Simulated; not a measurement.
# HRu44O slab: relaxing the atoms and single point

The task, for HRu44O slab: 2 runs in a chain (relaxing the atoms and single point).

Computed with an electronic-structure code (DFT PBE, scalar-relativistic, plane waves, PAW, unless a step's input says otherwise).

## Step 1: Starting point

It takes space group P3m1 (No. 156, trigonal). The conventional cell has a = 5.412 Å, b = 5.412 Å, c = 38.810 Å, α = 90.00°, β = 90.00°, γ = 120.00°. Ru (site symmetry m) is surrounded by 9 Ru at 2.65 to 2.71 Å. Ru (site symmetry 3m) has 12 Ru at 2.65 to 2.71 Å as nearest neighbours. Around Ru (site symmetry m) lie 12 Ru at 2.65 to 2.71 Å. Only part of the 24 independent sites is listed.

As a file:

```cif
data_structure
_symmetry_space_group_name_H-M 'P 1'
_symmetry_Int_Tables_number 1
_cell_length_a 5.4120
_cell_length_b 5.4120
_cell_length_c 38.8100
_cell_angle_alpha 90.000
_cell_angle_beta 90.000
_cell_angle_gamma 60.000
_cell_volume 984.44
loop_
_atom_site_label
_atom_site_type_symbol
_atom_site_fract_x
_atom_site_fract_y
_atom_site_fract_z
_atom_site_occupancy
Ru1 Ru 0.00000 0.00000 0.22417 1
Ru2 Ru 0.16667 0.16667 0.27934 1
Ru3 Ru 0.00000 0.00000 0.33450 1
Ru4 Ru 0.16667 0.16667 0.38967 1
Ru5 Ru 0.00000 0.00000 0.44483 1
Ru6 Ru 0.16667 0.16667 0.50000 1
Ru7 Ru 0.00000 0.00000 0.55517 1
Ru8 Ru 0.16667 0.16667 0.61033 1
Ru9 Ru 0.00000 0.00000 0.66550 1
Ru10 Ru 0.16667 0.16667 0.72066 1
Ru11 Ru 0.00000 0.00000 0.77583 1
Ru12 Ru 0.00000 0.50000 0.22417 1
Ru13 Ru 0.16667 0.66667 0.27934 1
Ru14 Ru 0.00000 0.50000 0.33450 1
Ru15 Ru 0.16667 0.66667 0.38967 1
Ru16 Ru 0.00000 0.50000 0.44483 1
Ru17 Ru 0.16667 0.66667 0.50000 1
Ru18 Ru 0.00000 0.50000 0.55517 1
Ru19 Ru 0.16667 0.66667 0.61033 1
Ru20 Ru 0.00000 0.50000 0.66550 1
Ru21 Ru 0.16667 0.66667 0.72066 1
Ru22 Ru 0.00000 0.50000 0.77583 1
Ru23 Ru 0.50000 0.00000 0.22417 1
Ru24 Ru 0.66667 0.16667 0.27934 1
Ru25 Ru 0.50000 0.00000 0.33450 1
Ru26 Ru 0.66667 0.16667 0.38967 1
Ru27 Ru 0.50000 0.00000 0.44483 1
Ru28 Ru 0.66667 0.16667 0.50000 1
Ru29 Ru 0.50000 0.00000 0.55517 1
Ru30 Ru 0.66667 0.16667 0.61033 1
Ru31 Ru 0.50000 0.00000 0.66550 1
Ru32 Ru 0.66667 0.16667 0.72066 1
Ru33 Ru 0.50000 0.00000 0.77583 1
Ru34 Ru 0.50000 0.50000 0.22417 1
Ru35 Ru 0.66667 0.66667 0.27934 1
Ru36 Ru 0.50000 0.50000 0.33450 1
Ru37 Ru 0.66667 0.66667 0.38967 1
Ru38 Ru 0.50000 0.50000 0.44483 1
Ru39 Ru 0.66667 0.66667 0.50000 1
Ru40 Ru 0.50000 0.50000 0.55517 1
Ru41 Ru 0.66667 0.66667 0.61033 1
Ru42 Ru 0.50000 0.50000 0.66550 1
Ru43 Ru 0.66667 0.66667 0.72066 1
Ru44 Ru 0.50000 0.50000 0.77583 1
O1 O 0.16667 0.16667 0.80675 1
H1 H 0.83333 0.83333 0.80289 1
```

## Step 2: Relaxing the atoms: HRu44O slab, no spin

The input, input.yaml:

```yaml
crystal:
  lattice:
    - [5.412, 0.0, 0.0]
    - [2.706, 4.6869294853, 0.0]
    - [0.0, 0.0, 38.81]
  atoms:
    - { symbol: Ru, position: [0.0, 0.0, 0.2241690286] }
    - { symbol: Ru, position: [0.1666666667, 0.1666666667, 0.2793352229] }
    - { symbol: Ru, position: [0.0, 0.0, 0.3345014172] }
    - { symbol: Ru, position: [0.1666666667, 0.1666666667, 0.3896676114] }
    - { symbol: Ru, position: [0.0, 0.0, 0.4448338057] }
    - { symbol: Ru, position: [0.1666666667, 0.1666666667, 0.5] }
    - { symbol: Ru, position: [0.0, 0.0, 0.5551661943] }
    - { symbol: Ru, position: [0.1666666667, 0.1666666667, 0.6103323886] }
    - { symbol: Ru, position: [0.0, 0.0, 0.6654985828] }
    - { symbol: Ru, position: [0.1666666667, 0.1666666667, 0.7206647771] }
    - { symbol: Ru, position: [0.0, 0.0, 0.7758309714] }
    - { symbol: Ru, position: [0.0, 0.5, 0.2241690286] }
    - { symbol: Ru, position: [0.1666666667, 0.6666666667, 0.2793352229] }
    - { symbol: Ru, position: [0.0, 0.5, 0.3345014172] }
    - { symbol: Ru, position: [0.1666666667, 0.6666666667, 0.3896676114] }
    - { symbol: Ru, position: [0.0, 0.5, 0.4448338057] }
    - { symbol: Ru, position: [0.1666666667, 0.6666666667, 0.5] }
    - { symbol: Ru, position: [0.0, 0.5, 0.5551661943] }
    - { symbol: Ru, position: [0.1666666667, 0.6666666667, 0.6103323886] }
    - { symbol: Ru, position: [0.0, 0.5, 0.6654985828] }
    - { symbol: Ru, position: [0.1666666667, 0.6666666667, 0.7206647771] }
    - { symbol: Ru, position: [0.0, 0.5, 0.7758309714] }
    - { symbol: Ru, position: [0.5, 0.0, 0.2241690286] }
    - { symbol: Ru, position: [0.6666666667, 0.1666666667, 0.2793352229] }
    - { symbol: Ru, position: [0.5, 0.0, 0.3345014172] }
    - { symbol: Ru, position: [0.6666666667, 0.1666666667, 0.3896676114] }
    - { symbol: Ru, position: [0.5, 0.0, 0.4448338057] }
    - { symbol: Ru, position: [0.6666666667, 0.1666666667, 0.5] }
    - { symbol: Ru, position: [0.5, 0.0, 0.5551661943] }
    - { symbol: Ru, position: [0.6666666667, 0.1666666667, 0.6103323886] }
    - { symbol: Ru, position: [0.5, 0.0, 0.6654985828] }
    - { symbol: Ru, position: [0.6666666667, 0.1666666667, 0.7206647771] }
    - { symbol: Ru, position: [0.5, 0.0, 0.7758309714] }
    - { symbol: Ru, position: [0.5, 0.5, 0.2241690286] }
    - { symbol: Ru, position: [0.6666666667, 0.6666666667, 0.2793352229] }
    - { symbol: Ru, position: [0.5, 0.5, 0.3345014172] }
    - { symbol: Ru, position: [0.6666666667, 0.6666666667, 0.3896676114] }
    - { symbol: Ru, position: [0.5, 0.5, 0.4448338057] }
    - { symbol: Ru, position: [0.6666666667, 0.6666666667, 0.5] }
    - { symbol: Ru, position: [0.5, 0.5, 0.5551661943] }
    - { symbol: Ru, position: [0.6666666667, 0.6666666667, 0.6103323886] }
    - { symbol: Ru, position: [0.5, 0.5, 0.6654985828] }
    - { symbol: Ru, position: [0.6666666667, 0.6666666667, 0.7206647771] }
    - { symbol: Ru, position: [0.5, 0.5, 0.7758309714] }
    - { symbol: O, position: [0.1666666667, 0.1666666667, 0.8067508374] }
    - { symbol: H, position: [0.8333333333, 0.8333333333, 0.8028858542] }
scf:
  occupations: { method: gaussian, width: 0.1 }
output:
  forces: true
  stress: false
  efg: {}
  write_density: true
  write_potential: true
  elf: true
  volumetric_format: npy
hamiltonian:
  xc: pbe
efield:
  axis: 3
  dipole_correction: true
kpoints:
  mp_grid: { grid: [8, 8, 1] }
relax:
  f_tol: 0.01
```

Started as:

```
> dft run input.yaml --threads 8 --pin off --max-ram 24576MiB --backend cpu --events-out ev --progress --plain --runs-dir out
```

Output:

```text
Warning: RAYON_NUM_THREADS=8 ignored (pool sized by the plan → 8); use --threads N
Ru: output.efg is read without spin–orbit coupling, which moves field gradients at and beside such atoms by some per cent and up to a factor of two; PAW files take it under magnetization.noncollinear and magnetization.spin_orbit
Engine: dft, x86_64-unknown-linux-gnu
Pseudopotentials: kind: paw
Pseudopotential: Ru, paw, valence charge 16, recommended cutoff 420 eV (normal), Ru.paw
Pseudopotential: O, paw, valence charge 6, recommended cutoff 420 eV (normal), O.paw
Pseudopotential: H, paw, valence charge 1, recommended cutoff 420 eV (normal), H.paw
Functional definition: PBE
  parameter kappa = 0.804
  parameter beta = 0.06672455060314922
  exchange = pbe_x(kappa = kappa, mu = beta*pi^2/3)
  correlation = pbe_c(beta = beta)
Crystal: 46 atoms, lattice volume = 984.441 Å³
Basis set: ecut = 420 eV, 19143 PW (Γ), exchange–correlation on 80×80×540 points (8 copies of the dense FFT grid, shifted against one another)
Bands: 427, of which v1, the nominal top of the filled ones, is band 356 counted from 1 (355 counted from 0)
Symmetry: 6 space group operations
Space group: P3m1 (ITA 156), of the structure as read, at distance tolerance 9.9e-5 Å
k-points: 10 of 64 (time reversal used)
Non-local potential: Ru, projectors of the file, l = 0: 3, l = 1: 2, l = 2: 2, l = 3: 1
Non-local potential: O, projectors of the file, l = 0: 2, l = 1: 2, l = 2: 1
Non-local potential: H, projectors of the file, l = 0: 2, l = 1: 1
PAW form: soft (Blöchl's): semilocal exchange-correlation on the pseudo side does not see the compensation charge
PAW one-centre angular grid: Ru, 590 points (default); XC on 64 Gauss nodes
PAW one-centre angular grid: O, 110 points (default); XC on 64 Gauss nodes
PAW one-centre angular grid: H, 110 points (default); XC on 64 Gauss nodes
Initial density: superposition of atomic densities (neutral atoms: chi_scale 0, normalization atom), corrected by the library's trained network
Initial wavefunctions: pseudopotential atomic-orbital guess
Functional: x = pbe(κ = 0.804, μ = 0.2195149727645171), c = pbe(β = 0.06672455060314922)
SCF iter   1: F=—  HF=-259238.030887 eV  |F-HF|=—  |Δ(HF+E_count)|=         —  Δρ=1.31e-2  dr2=5.80e1  ethr=1.77e-3  p=-0.016 e·Å  D=-2.87e-3 V/Å  ΔV_dip=0.11 eV  dr2_dipole=2.41e1  V_vac-E_F(+/−)=4.65/4.54 eV  ⟨swp⟩=7.4  Hψ=17294  notcnv=0  defer=8
efield: sawtooth ramp at fractional position 0.9655 (placed from the atoms, in the widest stretch of the axis that holds none; the zero of the levels goes with the place), width 0.1000; the density the first Hamiltonian is built on has a dipole p = -0.016 e·Å; the dipole correction subtracts the counter field D = -2.87e-3 V/Å, which shifts the + side's vacuum level by +0.11 eV against the − side's; the planar-averaged density in the ramp window peaks in size at 7.4e-5 e/Å³
preconditioner: auto → LDOS  [metal: Δε(μ)=0.002 eV  Ē_g=4.825 eV  σ=0.100 eV  W_gap=0.01  n_scr=282 (ndim 8)  ℏωp=22.4 eV  f_vac=0.360  D(μ)=35.52/eV (n_scr^D=270)  β→1.0]
SCF iter   2: F=—  HF=-259237.810074 eV  |F-HF|=—  |Δ(HF+E_count)|=   2.21e-1  Δρ=4.80e-3  dr2=1.90e0  ethr=1.77e-3  p=-0.026 e·Å  D=-4.84e-3 V/Å  ΔV_dip=0.19 eV  dr2_dipole=2.59e-1  V_vac-E_F(+/−)=5.14/4.95 eV  ⟨swp⟩=1.0  Hψ=4920  notcnv=0  defer=13
SCF iter   3: F=—  HF=-259237.786381 eV  |F-HF|=—  |Δ(HF+E_count)|=   2.37e-2  Δρ=1.28e-3  dr2=4.32e-2  ethr=2.67e-4  p=-0.019 e·Å  D=-3.42e-3 V/Å  ΔV_dip=0.13 eV  dr2_dipole=3.03e-3  V_vac-E_F(+/−)=5.14/5.00 eV  ⟨swp⟩=1.7  Hψ=3980  notcnv=0  defer=57
SCF iter   4: F=—  HF=-259237.781024 eV  |F-HF|=—  |Δ(HF+E_count)|=   5.36e-3  Δρ=2.52e-4  dr2=1.96e-3  ethr=6.08e-6  p=-0.016 e·Å  D=-3.03e-3 V/Å  ΔV_dip=0.12 eV  dr2_dipole=5.61e-4  V_vac-E_F(+/−)=5.14/5.02 eV  ⟨swp⟩=2.8  Hψ=6538  notcnv=0  defer=57
[... 177 lines left out ...]
  atom  45  O  V_zz =    -1.987579   η = 0.0000   by run symmetry: allowed
            electrostatic potential = -626.144419 V   contact ρ = none
  atom  46  H  V_zz =    +0.042274   η = 0.0000   by run symmetry: allowed
            electrostatic potential = -46.675288 V   contact ρ = none
--- Band table (eV; the first three rows and the last of 10) ---
[... 4 lines left out ...]
--- Relaxed structure (5 steps of the walk, 5 accepted, 0 SCFs on fresh bases) ---
  F+E_penalty+E_count = -259238.13195826 eV   max|allowed force component| = 6.117e-3 eV/Å
  atoms:
    - { symbol: Ru, position: [-0.00019560470760498317, -0.000195604707604983, 0.2244522828558925] }
    - { symbol: Ru, position: [0.16666666666666674, 0.16666666666666666, 0.27788017717493213] }
    - { symbol: Ru, position: [-0.00025204071395894495, -0.00025204071395894544, 0.33324969183360403] }
    - { symbol: Ru, position: [0.16666666666666674, 0.16666666666666666, 0.3889474689410612] }
    - { symbol: Ru, position: [-0.00021984900327763905, -0.0002198490032776392, 0.44444507712967474] }
    - { symbol: Ru, position: [0.16666666666666674, 0.16666666666666666, 0.4996069633815958] }
    - { symbol: Ru, position: [-0.0002143370232615506, -0.00021433702326155053, 0.5553010643388934] }
    - { symbol: Ru, position: [0.16666666666666674, 0.16666666666666666, 0.6101785849635708] }
    - { symbol: Ru, position: [-0.00022920963228614664, -0.00022920963228614615, 0.6663382055749828] }
    - { symbol: Ru, position: [0.16666666666666674, 0.16666666666666666, 0.7208227396233675] }
    - { symbol: Ru, position: [-0.006172527855410467, -0.006172527855410464, 0.7770003597556988] }
    - { symbol: Ru, position: [-0.00019560470760487947, 0.5003912094152099, 0.2244522828558925] }
    - { symbol: Ru, position: [0.1667503033829863, 0.6666248483085068, 0.27780114321522115] }
    - { symbol: Ru, position: [-0.00025204071395890093, 0.5005040814279179, 0.33324969183360403] }
    - { symbol: Ru, position: [0.16636621939191626, 0.6668168903040418, 0.38898059850419825] }
    - { symbol: Ru, position: [-0.0002198490032775391, 0.5004396980065552, 0.44444507712967474] }
    - { symbol: Ru, position: [0.16622740747183862, 0.6668862962640807, 0.4998083039319346] }
    - { symbol: Ru, position: [-0.0002143370232614572, 0.500428674046523, 0.5553010643388934] }
    - { symbol: Ru, position: [0.16534164395914086, 0.6673291780204296, 0.610817252955629] }
    - { symbol: Ru, position: [-0.00022920963228606483, 0.5004584192645722, 0.6663382055749828] }
    - { symbol: Ru, position: [0.16159449677772675, 0.6692027516111365, 0.7222714468815522] }
    - { symbol: Ru, position: [-0.006172527855410392, 0.5123450557108209, 0.7770003597556988] }
    - { symbol: Ru, position: [0.5003912094152101, -0.00019560470760498304, 0.2244522828558925] }
    - { symbol: Ru, position: [0.6666248483085069, 0.1667503033829863, 0.27780114321522115] }
    - { symbol: Ru, position: [0.500504081427918, -0.0002520407139589454, 0.33324969183360403] }
    - { symbol: Ru, position: [0.6668168903040419, 0.1663662193919162, 0.38898059850419825] }
    - { symbol: Ru, position: [0.5004396980065553, -0.0002198490032776392, 0.44444507712967474] }
    - { symbol: Ru, position: [0.6668862962640807, 0.1662274074718386, 0.4998083039319346] }
    - { symbol: Ru, position: [0.5004286740465231, -0.00021433702326155053, 0.5553010643388934] }
    - { symbol: Ru, position: [0.6673291780204296, 0.1653416439591409, 0.610817252955629] }
    - { symbol: Ru, position: [0.5004584192645724, -0.00022920963228614623, 0.6663382055749828] }
    - { symbol: Ru, position: [0.6692027516111367, 0.1615944967777266, 0.7222714468815522] }
    - { symbol: Ru, position: [0.512345055710821, -0.006172527855410464, 0.7770003597556988] }
    - { symbol: Ru, position: [0.5, 0.49999999999999994, 0.2244316179074327] }
    - { symbol: Ru, position: [0.6666248483085071, 0.6666248483085068, 0.27780114321522115] }
    - { symbol: Ru, position: [0.5, 0.49999999999999994, 0.3332521566005372] }
    - { symbol: Ru, position: [0.6668168903040419, 0.6668168903040418, 0.38898059850419825] }
    - { symbol: Ru, position: [0.5, 0.49999999999999994, 0.4443021557085158] }
    - { symbol: Ru, position: [0.6668862962640809, 0.6668862962640807, 0.4998083039319346] }
    - { symbol: Ru, position: [0.5, 0.49999999999999994, 0.5551425205163406] }
    - { symbol: Ru, position: [0.6673291780204296, 0.6673291780204296, 0.610817252955629] }
    - { symbol: Ru, position: [0.5, 0.49999999999999994, 0.6654478099749559] }
    - { symbol: Ru, position: [0.6692027516111368, 0.6692027516111365, 0.7222714468815522] }
    - { symbol: Ru, position: [0.5, 0.49999999999999994, 0.7741391493416011] }
    - { symbol: O, position: [0.16666666666666674, 0.16666666666666666, 0.8075250382223904] }
    - { symbol: H, position: [0.8333333333333334, 0.8333333333333333, 0.8065640283118529] }
```

Wall time 3.8 min (8 threads of Intel Xeon 6975P-C (Granite Rapids), shared host); peak memory 17 GiB.

The steps of the relaxation:

| step | energy from step 1 (eV/cell) | largest force component (eV/Å) |
| --- | --- | --- |
| 1 | 0.0000 | 1.1559 |
| 2 | -0.2709 | 0.8272 |
| 3 | -0.3464 | 0.1693 |
| 4 | -0.3493 | 0.0237 |
| 5 | -0.3494 | 0.0061 |

Step 1 is the start.

A dipole layer in the vacuum cancels the field that periodic copies would set up if the slab's two faces differ.

Density in a lattice plane of the grid's cell (edges 5.41 and 38.81 Å, at 0.162 of the third edge), which holds Ru and O.

Values in e/Å³, 12 rows by 6 columns:
```
0.00 0.00 0.00 0.00 0.00 0.00
0.05 0.26 0.05 0.01 0.01 0.01
0.33 0.45 0.33 0.37 0.57 0.37
1.41 0.31 1.18 1.43 0.31 1.20
0.36 0.62 0.36 0.35 0.56 0.35
1.01 9.92 1.27 1.02 9.92 1.28
0.35 0.55 0.35 0.35 0.55 0.35
1.41 0.31 1.18 1.43 0.31 1.19
0.39 0.56 0.39 0.39 0.57 0.39
0.01 0.01 0.01 0.01 0.01 0.01
0.00 0.00 0.00 0.00 0.00 0.00
0.00 0.00 0.00 0.00 0.00 0.00
```
Columns run along the first of these edges and rows up along the second, over one cell in 6 and 12 even steps from the bottom left corner. Atoms in the plane (fractional): Ru at (0.17, 0.28), Ru at (0.17, 0.39), Ru at (0.17, 0.50), Ru at (0.17, 0.61), Ru at (0.17, 0.72), Ru at (0.67, 0.28), Ru at (0.67, 0.39), Ru at (0.67, 0.50), Ru at (0.67, 0.61), Ru at (0.67, 0.72), O at (0.17, 0.81).

ELF in the same plane.

Ten even steps from '0' (0.00) to '9' (0.66):
```
000000
000000
020000
586343
434434
464454
353343
494494
545545
545545
545545
394394
343343
464454
434434
353353
000000
000000
000000
000000
```
Columns run along the first of these edges and rows up along the second, over one cell in 6 and 20 even steps from the bottom left corner. Atoms in the plane (fractional): Ru at (0.17, 0.28), Ru at (0.17, 0.39), Ru at (0.17, 0.50), Ru at (0.17, 0.61), Ru at (0.17, 0.72), Ru at (0.67, 0.28), Ru at (0.67, 0.39), Ru at (0.67, 0.50), Ru at (0.67, 0.61), Ru at (0.67, 0.72), O at (0.17, 0.81).

Both are smooth fields of the valence electrons: close to the nuclei they are not physical.

The highest ELF values outside the cores: 1.00 at H; 0.87 beside O, off the lines to its neighbours, 0.7 Å from O.

[end of part 1 of 2]
